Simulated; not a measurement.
Run this with the program's Python interface and show what comes out.

Script `bend.py`:
```python
"""Bending curve of C2H5FTe."""

import warnings

import dft as az
from ase import Atoms


def main() -> None:
    warnings.simplefilter("ignore", az.DeckWarning)

    atoms = Atoms(["C", "C", "F", "Te", "H", "H", "H", "H", "H"], positions=[
        (0.5754, 0.5189, -0.5701),
        (0.0642, -0.7313, 0.075),
        (0.1195, -1.7672, -0.8449),
        (-1.8889, -0.5314, 0.7433),
        (-0.1162, 0.7902, -1.4727),
        (0.4733, 1.4163, 0.1447),
        (1.6036, 0.459, -0.9235),
        (0.7546, -0.9369, 0.9422),
        (-1.4971, 0.7361, 1.8889),
    ])

    # start the scan from a relaxed geometry
    first = (
        az.Crystal.molecule_from_ase(atoms).calculation()
        .basis(gaussian="def2-SVP")
        .functional("pbe", dispersion="d4")
        .relax(force_tolerance=0.02, max_steps=80)
    )
    atoms.positions = first.run(threads=1, backend="cpu").report["positions_ang"]

    rows = []
    for angle in [85, 95, 105, 115, 125, 140, 160]:
        bent = atoms.copy()
        bent.set_angle(1, 3, 8, angle, indices=[8])
        base = (
            az.Crystal.molecule_from_ase(bent).calculation()
            .basis(gaussian="def2-SVP")
            .functional("pbe", dispersion="d4")
        )
        rows.append((angle, base.run(threads=1, backend="cpu").report["free_energy_ev"]))
    floor = min(e for _, e in rows)
    for angle, e in rows:
        print(f"angle C1-Te3-H8 = {angle:3d} deg   {1000 * (e - floor):9.1f} meV")


if __name__ == "__main__":
    main()
```

```console
$ python bend.py
angle C1-Te3-H8 =  85 deg        22.8 meV
angle C1-Te3-H8 =  95 deg         0.0 meV
angle C1-Te3-H8 = 105 deg        81.5 meV
angle C1-Te3-H8 = 115 deg       256.6 meV
angle C1-Te3-H8 = 125 deg       517.5 meV
angle C1-Te3-H8 = 140 deg      1055.5 meV
angle C1-Te3-H8 = 160 deg      2002.1 meV
```

What to keep in mind:
- The scan is rigid, and the energies are electronic, in a modest basis. The zero is the lowest point of the grid, which needn't be the minimum.
- def2 sets replace the cores of elements past krypton by effective core potentials.
- Finished in 42 s on 1 thread of Arm Neoverse V1, with other jobs on the host, peak memory 0.19 GiB.
